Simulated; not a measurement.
# AsH₃Se: an energy map over angle Se2–As1–H4 and angle H3–As1–H4

Aim: map the energy of AsH₃Se, SMILES [AsH2][SeH] over two coordinates, and find its wells, ridges and stiffness.

Computed with an electronic-structure code. Level: RHF/def2-TZVP.

**1. Where the work starts**

SMILES `[AsH2][SeH]`, 5 atoms, charge 0, spin multiplicity 1.

Atoms are counted from 1 here; the program's logs count them from 0.

Bond lengths: As1–Se2 2.411 Å, As1–H3 1.545 Å, As1–H4 1.544 Å, Se2–H5 1.485 Å. Angles: Se2–As1–H3 95.2°, Se2–As1–H4 94.4°, H3–As1–H4 90.6°, As1–Se2–H5 91.6°.

Coordinates:

| atom | x (Å) | y (Å) | z (Å) |
| --- | --- | --- | --- |
| As1 | -0.3468 | -0.8256 | 0.2563 |
| Se2 | 0.7107 | 1.3137 | -0.0898 |
| H3 | -0.1905 | -1.2976 | -1.2061 |
| H4 | -1.7681 | -0.3049 | -0.0471 |
| H5 | 1.5947 | 1.1144 | 1.0868 |

This geometry comes from a loose relaxation at PBE in a small basis, which is not shown.

**2. Relaxing the molecule**

Contents of input.yaml:

```yaml
crystal:
  periodic: [false, false, false]
  atoms:
    - { symbol: As, position_ang: [-0.346779, -0.825574, 0.256297] }
    - { symbol: Se, position_ang: [0.710685, 1.3137, -0.089841] }
    - { symbol: H, position_ang: [-0.190498, -1.297627, -1.206114] }
    - { symbol: H, position_ang: [-1.768096, -0.304944, -0.047096] }
    - { symbol: H, position_ang: [1.594688, 1.114445, 1.086755] }
basis:
  gaussian: { orbitals: def2-TZVP }
hamiltonian:
  xc: hf
output:
  forces: true
relax:
  f_tol: 0.003
  max_steps: 120
```

Started as:

```bash
$ dft run input.yaml --threads 1 --pin off --max-ram 2560MiB --backend cpu --events-out ev --progress --plain --runs-dir out
```

What it wrote:

```text
Warning: RAYON_NUM_THREADS=1 ignored (pool sized by the plan → 1); use --threads N
The last accepted step is kept in <dir> (removed where the run ends without a failure and the disk answers)
Engine: dft, aarch64-unknown-linux-gnu
Functional definition: HF
  exchange = exact_x
  correlation = 0
845 factors; integrals over basis functions are off by at most 2.4e-4 eV
mean field evaluation 1: about -126145.6195 eV, gradient 1.2e1 eV
mean field evaluation 2: about -126145.7343 eV, gradient 1.2e1 eV
mean field evaluation 4: about -126146.4787 eV, gradient 2.3e0 eV
mean field evaluation 8: about -126146.4998 eV, gradient 1.5e-1 eV
mean field -126146.50001521 eV, -4635.7983703902 hartree, gradient 2.7e-5 eV, S^2 0.000000; 0 other end points of the search recorded, 0 dependent functions left out
the calculation of the forces begins
reference -126146.50001521 eV, -4635.7983703902 hartree; 35, 35 occupied and 79, 79 virtual orbitals, 845 factors
relax step   1: F+E_penalty+E_count = -126146.50001521 eV  Δ(F+E_penalty+E_count) = +0.000e0 eV  max|allowed force component| = 1.101e0 eV/Å  Δτ_max = 0.0000 Å  (41 SCF iters, accepted)
these checks for a lower state are left out or cut short: starts, cluster_reference, orbital_swaps, neighbouring_geometries, increment
845 factors; integrals over basis functions are off by at most 2.5e-4 eV
mean field evaluation 16: about -126146.3451 eV, gradient 5.9e-2 eV
mean field -126146.48673231 eV, -4635.7978822528 hartree, gradient 2.5e-5 eV, S^2 0.000000; 0 other end points of the search recorded, 0 dependent functions left out
the calculation of the forces begins
reference -126146.48673231 eV, -4635.7978822528 hartree; 35, 35 occupied and 79, 79 virtual orbitals, 845 factors
relax step   2: F+E_penalty+E_count = -126146.48673231 eV  Δ(F+E_penalty+E_count) = +1.328e-2 eV  max|allowed force component| = 5.003e-1 eV/Å  Δτ_max = 0.1006 Å  (39 SCF iters, rejected (line search))
these checks for a lower state are left out or cut short: starts, cluster_reference, orbital_swaps, neighbouring_geometries, increment
845 factors; integrals over basis functions are off by at most 2.4e-4 eV
mean field evaluation 32: about -126146.5500 eV, gradient 2.4e-5 eV
mean field -126146.54999675 eV, -4635.8002071778 hartree, gradient 2.4e-5 eV, S^2 0.000000; 0 other end points of the search recorded, 0 dependent functions left out
the calculation of the forces begins
reference -126146.54999675 eV, -4635.8002071778 hartree; 35, 35 occupied and 79, 79 virtual orbitals, 845 factors
relax step   3: F+E_penalty+E_count = -126146.54999675 eV  Δ(F+E_penalty+E_count) = -4.998e-2 eV  max|allowed force component| = 1.922e-1 eV/Å  Δτ_max = 0.0430 Å  (39 SCF iters, accepted)
these checks for a lower state are left out or cut short: starts, cluster_reference, orbital_swaps, neighbouring_geometries, increment
845 factors; integrals over basis functions are off by at most 2.5e-4 eV
mean field -126146.54300067 eV, -4635.7999500767 hartree, gradient 2.5e-5 eV, S^2 0.000000; 0 other end points of the search recorded, 0 dependent functions left out
the calculation of the forces begins
reference -126146.54300067 eV, -4635.7999500767 hartree; 35, 35 occupied and 79, 79 virtual orbitals, 845 factors
relax step   4: F+E_penalty+E_count = -126146.54300067 eV  Δ(F+E_penalty+E_count) = +6.996e-3 eV  max|allowed force component| = 1.832e-1 eV/Å  Δτ_max = 0.0519 Å  (39 SCF iters, rejected (line search))
these checks for a lower state are left out or cut short: starts, cluster_reference, orbital_swaps, neighbouring_geometries, increment
845 factors; integrals over basis functions are off by at most 2.4e-4 eV
mean field -126146.55254985 eV, -4635.8003010025 hartree, gradient 2.4e-5 eV, S^2 0.000000; 0 other end points of the search recorded, 0 dependent functions left out
the calculation of the forces begins
reference -126146.55254985 eV, -4635.8003010025 hartree; 35, 35 occupied and 79, 79 virtual orbitals, 845 factors
relax step   5: F+E_penalty+E_count = -126146.55254985 eV  Δ(F+E_penalty+E_count) = -2.553e-3 eV  max|allowed force component| = 1.341e-2 eV/Å  Δτ_max = 0.0247 Å  (40 SCF iters, accepted)
these checks for a lower state are left out or cut short: starts, cluster_reference, orbital_swaps, neighbouring_geometries, increment
845 factors; integrals over basis functions are off by at most 2.5e-4 eV
mean field -126146.55260756 eV, -4635.8003031235 hartree, gradient 2.4e-5 eV, S^2 0.000000; 0 other end points of the search recorded, 0 dependent functions left out
the calculation of the forces begins
reference -126146.55260756 eV, -4635.8003031235 hartree; 35, 35 occupied and 79, 79 virtual orbitals, 845 factors
relax step   6: F+E_penalty+E_count = -126146.55260756 eV  Δ(F+E_penalty+E_count) = -5.772e-5 eV  max|allowed force component| = 9.109e-4 eV/Å  Δτ_max = 0.0095 Å  (40 SCF iters, accepted)
these checks for a lower state are left out or cut short: starts, cluster_reference, orbital_swaps, neighbouring_geometries, increment
845 factors; integrals over basis functions are off by at most 2.5e-4 eV
mean field evaluation 64: about -126146.5526 eV, gradient 1.8e-5 eV
mean field -126146.55261306 eV, -4635.8003033257 hartree, gradient 2.2e-5 eV, S^2 0.000000; 0 other end points of the search recorded, 0 dependent functions left out
the calculation of the forces begins
reference -126146.55261306 eV, -4635.8003033257 hartree; 35, 35 occupied and 79, 79 virtual orbitals, 845 factors
relax step   7: F+E_penalty+E_count = -126146.55261306 eV  Δ(F+E_penalty+E_count) = -5.502e-6 eV  max|allowed force component| = 2.418e-3 eV/Å  Δτ_max = 0.0042 Å  (29 SCF iters, accepted)
845 factors; integrals over basis functions are off by at most 2.5e-4 eV
mean field -126146.55261306 eV, -4635.8003033257 hartree, gradient 2.2e-5 eV, S^2 0.000000; 1 other end points of the search recorded, 0 dependent functions left out
the calculation of the forces begins
reference -126146.55261306 eV, -4635.8003033257 hartree; 35, 35 occupied and 79, 79 virtual orbitals, 845 factors
Total energy: -126146.55261306 eV, -4635.8003033257 hartree
Atom 0 at    -0.354659    -0.815428     0.213711 Å, force     0.001837     0.002418     0.000264 eV/Å
Atom 1 at     0.740654     1.279668    -0.093257 Å, force    -0.000406    -0.002310     0.001285 eV/Å
Atom 2 at    -0.193192    -1.298083    -1.206680 Å, force    -0.000445    -0.000181    -0.000412 eV/Å
Atom 3 at    -1.756737    -0.305247    -0.010849 Å, force    -0.000271    -0.000074    -0.000309 eV/Å
Atom 4 at     1.563935     1.139090     1.097076 Å, force    -0.000715     0.000147    -0.000829 eV/Å
Dipole moment:    -0.077603    -0.176542     0.044828 e Å
```

Run time: 22 s. Hardware: 1 thread of Arm Neoverse V2, shared host; peak memory 0.21 GiB.

Step by step: (the energy doesn't fall at every step)

| step | energy from step 1 (eV) | largest force component (eV/Å) |
| --- | --- | --- |
| 1 | 0.0000 | 1.1014 |
| 2 | 0.0133 | 0.5003 |
| 3 | -0.0500 | 0.1922 |
| 4 | -0.0430 | 0.1832 |
| 5 | -0.0525 | 0.0134 |
| 6 | -0.0526 | 0.0009 |
| 7 | -0.0526 | 0.0024 |

Close pairs (by a distance rule), those that changed most:

| bond | before (Å) | after (Å) | change (Å) |
| --- | --- | --- | --- |
| As1–H3 | 1.545 | 1.509 | -0.036 |
| As1–H4 | 1.544 | 1.509 | -0.035 |
| Se2–H5 | 1.485 | 1.454 | -0.031 |
| As1–Se2 | 2.411 | 2.384 | -0.027 |

**3. Plan of the scan**

The axes are (1) angle Se2–As1–H4: 15 values from 61.4 to 131.4 °; (2) angle H3–As1–H4: 15 values from 48.9 to 138.9 °.

Nothing else is relaxed (all other coordinates rigid). Energies count from the relaxed molecule at the same level.

Below, 3 of the grid's runs; all are launched alike.

**4. Point angle Se2–As1–H4 = 96.4°, angle H3–As1–H4 = 93.9°**

Contents of input.yaml:

```yaml
crystal:
  periodic: [false, false, false]
  atoms:
    - { symbol: As, position_ang: [-0.354659, -0.815428, 0.213711] }
    - { symbol: Se, position_ang: [0.742452, 1.278776, -0.092923] }
    - { symbol: H, position_ang: [-0.192473, -1.29833, -1.206514] }
    - { symbol: H, position_ang: [-1.756737, -0.305247, -0.010849] }
    - { symbol: H, position_ang: [1.565423, 1.137422, 1.097533] }
basis:
  gaussian: { orbitals: def2-TZVP }
hamiltonian:
  xc: hf
output:
  forces: true
```

Started as:

```bash
$ dft run input.yaml --threads 1 --pin off --max-ram 2560MiB --backend cpu --events-out ev --progress --plain --runs-dir out
```

What it wrote:

```text
Warning: RAYON_NUM_THREADS=1 ignored (pool sized by the plan → 1); use --threads N
Engine: dft, aarch64-unknown-linux-gnu
Functional definition: HF
  exchange = exact_x
  correlation = 0
804 factors; integrals over basis functions are off by at most 8.7e-4 eV
mean field evaluation 1: about -126145.6695 eV, gradient 1.2e1 eV
mean field evaluation 2: about -126145.7824 eV, gradient 1.2e1 eV
mean field evaluation 4: about -126146.5331 eV, gradient 2.3e0 eV
mean field evaluation 8: about -126146.5524 eV, gradient 1.5e-1 eV
mean field -126146.55259276 eV, -4635.8003025796 hartree, gradient 8.7e-5 eV, S^2 0.000000; 0 other end points of the search recorded, 0 dependent functions left out
the calculation of the forces begins
reference -126146.55259276 eV, -4635.8003025796 hartree; 35, 35 occupied and 79, 79 virtual orbitals, 804 factors
Total energy: -126146.55259276 eV, -4635.8003025796 hartree
Atom 0 at    -0.354659    -0.815428     0.213711 Å, force     0.004682    -0.000282     0.002263 eV/Å
Atom 1 at     0.742452     1.278776    -0.092923 Å, force    -0.002120    -0.001891     0.000927 eV/Å
Atom 2 at    -0.192473    -1.298330    -1.206514 Å, force    -0.002433     0.000241    -0.000329 eV/Å
Atom 3 at    -1.756737    -0.305247    -0.010849 Å, force     0.000991     0.001993    -0.002234 eV/Å
Atom 4 at     1.565423     1.137422     1.097533 Å, force    -0.001121    -0.000061    -0.000627 eV/Å
Dipole moment:    -0.077792    -0.176383     0.044722 e Å
```

Wall time 2.7 s (1 thread of Arm Neoverse V2, shared host); peak memory 0.19 GiB.

Energy on the map's scale: 0 kJ/mol.

**5. Point angle Se2–As1–H4 = 71.4°, angle H3–As1–H4 = 126.0°**

Contents of input.yaml:

```yaml
crystal:
  periodic: [false, false, false]
  atoms:
    - { symbol: As, position_ang: [-0.354659, -0.815428, 0.213711] }
    - { symbol: Se, position_ang: [-0.250441, 1.52465, -0.22962] }
    - { symbol: H, position_ang: [0.523649, -1.47875, -0.818335] }
    - { symbol: H, position_ang: [-1.756737, -0.305247, -0.010849] }
    - { symbol: H, position_ang: [0.640272, 1.799747, 0.886355] }
basis:
  gaussian: { orbitals: def2-TZVP }
hamiltonian:
  xc: hf
output:
  forces: true
```

Started as:

```bash
$ dft run input.yaml --threads 1 --pin off --max-ram 2560MiB --backend cpu --events-out ev --progress --plain --runs-dir out
```

What it wrote:

```text
Warning: RAYON_NUM_THREADS=1 ignored (pool sized by the plan → 1); use --threads N
Engine: dft, aarch64-unknown-linux-gnu
Functional definition: HF
  exchange = exact_x
  correlation = 0
804 factors; integrals over basis functions are off by at most 8.3e-4 eV
mean field evaluation 1: about -126144.4670 eV, gradient 1.2e1 eV
mean field evaluation 2: about -126144.5895 eV, gradient 1.2e1 eV
mean field evaluation 4: about -126145.3575 eV, gradient 2.4e0 eV
mean field evaluation 8: about -126145.3791 eV, gradient 1.8e-1 eV
mean field -126145.37955576 eV, -4635.7571942649 hartree, gradient 8.7e-5 eV, S^2 0.000000; 0 other end points of the search recorded, 0 dependent functions left out
the calculation of the forces begins
reference -126145.37955576 eV, -4635.7571942649 hartree; 35, 35 occupied and 79, 79 virtual orbitals, 804 factors
Total energy: -126145.37955576 eV, -4635.7571942649 hartree
Atom 0 at    -0.354659    -0.815428     0.213711 Å, force     0.294691     1.042533     2.292445 eV/Å
Atom 1 at    -0.250441     1.524650    -0.229620 Å, force     1.025456     0.352312     0.212868 eV/Å
Atom 2 at     0.523649    -1.478750    -0.818335 Å, force    -1.033651     0.225473    -1.079012 eV/Å
Atom 3 at    -1.756737    -0.305247    -0.010849 Å, force    -0.426379    -1.923619    -1.312715 eV/Å
Atom 4 at     0.640272     1.799747     0.886355 Å, force     0.139884     0.303301    -0.113586 eV/Å
Dipole moment:     0.019793    -0.246193    -0.030265 e Å
```

Run time: 2.4 s. Hardware: 1 thread of Arm Neoverse V2, shared host; peak memory 0.2 GiB.

On the map this point reads 113 kJ/mol.

**6. Point angle Se2–As1–H4 = 81.4°, angle H3–As1–H4 = 61.7°**

Contents of input.yaml:

```yaml
crystal:
  periodic: [false, false, false]
  atoms:
    - { symbol: As, position_ang: [-0.354659, -0.815428, 0.213711] }
    - { symbol: Se, position_ang: [0.159954, 1.478158, -0.183785] }
    - { symbol: H, position_ang: [-0.960395, -0.969104, -1.159608] }
    - { symbol: H, position_ang: [-1.756737, -0.305247, -0.010849] }
    - { symbol: H, position_ang: [1.04577, 1.583855, 0.964521] }
basis:
  gaussian: { orbitals: def2-TZVP }
hamiltonian:
  xc: hf
output:
  forces: true
```

Started as:

```bash
$ dft run input.yaml --threads 1 --pin off --max-ram 2560MiB --backend cpu --events-out ev --progress --plain --runs-dir out
```

What it wrote:

```text
Warning: RAYON_NUM_THREADS=1 ignored (pool sized by the plan → 1); use --threads N
Engine: dft, aarch64-unknown-linux-gnu
Functional definition: HF
  exchange = exact_x
  correlation = 0
802 factors; integrals over basis functions are off by at most 1.2e-3 eV
mean field evaluation 1: about -126144.6183 eV, gradient 1.2e1 eV
mean field evaluation 2: about -126144.7505 eV, gradient 1.2e1 eV
mean field evaluation 4: about -126145.4616 eV, gradient 2.3e0 eV
mean field evaluation 8: about -126145.4845 eV, gradient 1.8e-1 eV
mean field -126145.48480394 eV, -4635.7610620640 hartree, gradient 2.6e-5 eV, S^2 0.000000; 0 other end points of the search recorded, 0 dependent functions left out
the calculation of the forces begins
reference -126145.48480394 eV, -4635.7610620640 hartree; 35, 35 occupied and 79, 79 virtual orbitals, 802 factors
Total energy: -126145.48480394 eV, -4635.7610620640 hartree
Atom 0 at    -0.354659    -0.815428     0.213711 Å, force    -1.376282     0.614858    -0.758764 eV/Å
Atom 1 at     0.159954     1.478158    -0.183785 Å, force     0.700237     0.320553    -0.030339 eV/Å
Atom 2 at    -0.960395    -0.969104    -1.159608 Å, force     1.550997    -0.777202    -1.165455 eV/Å
Atom 3 at    -1.756737    -0.305247    -0.010849 Å, force    -0.941776    -0.226003     1.989028 eV/Å
Atom 4 at     1.045770     1.583855     0.964521 Å, force     0.066824     0.067794    -0.034469 eV/Å
Dipole moment:    -0.009704    -0.217238     0.105202 e Å
```

Run time: 2.4 s. Hardware: 1 thread of Arm Neoverse V2, shared host; peak memory 0.2 GiB.

That is 103 kJ/mol from the zero.

**7. The map**

225 points were computed. Energies in kJ/mol, from the relaxed molecule at the same level:

| angle H3–As1–H4 (°) ↓, angle Se2–As1–H4 (°) → | 61.4 | 66.4 | 71.4 | 76.4 | 81.4 | 86.4 | 91.4 | 96.4 | 101.4 | 106.4 | 111.4 | 116.4 | 121.4 | 126.4 | 131.4 |
| --- | --- | --- | --- | --- | --- | --- | --- | --- | --- | --- | --- | --- | --- | --- | --- |
| 138.9 | 221 | 193 | 171 | 154 | 142 | 135 | 133 | 135 | 142 | 153 | 168 | 187 | 211 | 238 | 268 |
| 132.4 | 191 | 163 | 140 | 122 | 110 | 102 | 100 | 101 | 107 | 117 | 130 | 148 | 169 | 194 | 222 |
| 126.0 | 165 | 136 | 113 | 95 | 83 | 75 | 71 | 72 | 77 | 85 | 97 | 113 | 133 | 155 | 181 |
| 119.6 | 144 | 115 | 91 | 73 | 59 | 51 | 47 | 47 | 51 | 59 | 70 | 84 | 102 | 123 | 146 |
| 113.2 | 127 | 97 | 73 | 55 | 41 | 32 | 28 | 27 | 30 | 37 | 47 | 60 | 77 | 96 | 118 |
| 106.7 | 115 | 85 | 61 | 42 | 28 | 18 | 13 | 12 | 15 | 21 | 30 | 43 | 58 | 76 | 97 |
| 100.3 | 108 | 78 | 53 | 34 | 20 | 10 | 5 | 3 | 5 | 11 | 20 | 31 | 46 | 63 | 83 |
| 93.9 | 108 | 77 | 52 | 32 | 18 | 8 | 2 | 0 | 2 | 7 | 15 | 27 | 41 | 58 | 77 |
| 87.4 | 113 | 82 | 56 | 37 | 22 | 11 | 5 | 3 | 5 | 10 | 18 | 29 | 43 | 60 | 79 |
| 81.0 | 124 | 93 | 67 | 47 | 32 | 22 | 15 | 13 | 15 | 20 | 28 | 39 | 53 | 70 | 89 |
| 74.6 | 141 | 110 | 84 | 64 | 49 | 38 | 32 | 30 | 32 | 37 | 45 | 56 | 70 | 87 | 107 |
| 68.2 | 165 | 134 | 108 | 88 | 73 | 62 | 56 | 54 | 56 | 61 | 69 | 81 | 96 | 113 | 133 |
| 61.7 | 195 | 164 | 138 | 118 | 103 | 93 | 87 | 85 | 87 | 93 | 102 | 114 | 129 | 147 | 168 |
| 55.3 | 228 | 198 | 172 | 153 | 138 | 128 | 123 | 122 | 124 | 131 | 140 | 153 | 169 | 187 | 209 |
| 48.9 | 263 | 233 | 208 | 189 | 175 | 166 | 162 | 161 | 165 | 172 | 182 | 196 | 212 | 231 | 254 |

On the same grid, dipole moment (D):

```tsv
angle H3–As1–H4 (°) ↓, angle Se2–As1–H4 (°) →	61.4	66.4	71.4	76.4	81.4	86.4	91.4	96.4	101.4	106.4	111.4	116.4	121.4	126.4	131.4
138.9	1.04	1.17	1.25	1.30	1.34	1.36	1.37	1.38	1.39	1.39	1.38	1.36	1.32	1.27	1.19
132.4	1.03	1.15	1.22	1.26	1.28	1.29	1.30	1.30	1.30	1.29	1.29	1.28	1.26	1.23	1.19
126.0	1.03	1.14	1.20	1.22	1.24	1.24	1.23	1.22	1.21	1.21	1.20	1.19	1.18	1.16	1.14
119.6	1.04	1.13	1.18	1.20	1.20	1.19	1.17	1.15	1.14	1.12	1.11	1.10	1.08	1.07	1.06
113.2	1.06	1.14	1.17	1.18	1.16	1.14	1.12	1.09	1.06	1.04	1.02	1.00	0.99	0.98	0.97
106.7	1.08	1.15	1.17	1.17	1.14	1.11	1.07	1.03	0.99	0.96	0.93	0.91	0.89	0.87	0.86
100.3	1.11	1.17	1.18	1.17	1.13	1.09	1.04	0.99	0.94	0.89	0.85	0.82	0.79	0.77	0.75
93.9	1.15	1.20	1.20	1.17	1.13	1.07	1.01	0.95	0.89	0.84	0.79	0.74	0.70	0.67	0.64
87.4	1.19	1.23	1.23	1.19	1.13	1.07	1.00	0.92	0.86	0.79	0.73	0.67	0.63	0.58	0.55
81.0	1.23	1.27	1.25	1.21	1.14	1.07	0.99	0.91	0.83	0.75	0.68	0.62	0.56	0.51	0.48
74.6	1.27	1.30	1.28	1.22	1.15	1.07	0.98	0.90	0.81	0.73	0.65	0.58	0.52	0.46	0.42
68.2	1.29	1.32	1.29	1.24	1.16	1.07	0.98	0.89	0.80	0.71	0.63	0.55	0.48	0.42	0.38
61.7	1.31	1.33	1.30	1.24	1.16	1.07	0.98	0.88	0.79	0.70	0.61	0.53	0.46	0.40	0.35
55.3	1.30	1.32	1.29	1.23	1.15	1.06	0.96	0.87	0.78	0.69	0.60	0.52	0.45	0.39	0.34
48.9	1.25	1.28	1.26	1.20	1.13	1.04	0.96	0.87	0.78	0.70	0.63	0.56	0.50	0.45	0.42
```

**8. What came out**

| quantity | value |
| --- | --- |
| lowest point | angle Se2–As1–H4 = 96.4°, angle H3–As1–H4 = 93.9°, 0 kJ/mol |
| highest computed point | angle Se2–As1–H4 = 131.4°, angle H3–As1–H4 = 138.9°, 268 kJ/mol above the lowest |
| dipole moment (D) | 0.34 at angle Se2–As1–H4 = 131.4°, angle H3–As1–H4 = 55.3° to 1.39 at angle Se2–As1–H4 = 101.4°, angle H3–As1–H4 = 138.9°; 0.95 at the lowest point |
| time for the whole task | 9.9 min on 1 thread, shared host |

What this shows: The lowest computed point is at angle Se2–As1–H4 = 96.4°, angle H3–As1–H4 = 93.9°, 0 kJ/mol from the relaxed molecule at the same level. No other kind of well shows on this grid. The highest computed point, angle Se2–As1–H4 = 131.4°, angle H3–As1–H4 = 138.9°, lies 268 kJ/mol above the lowest. Round the minimum the two coordinates are nearly uncoupled.
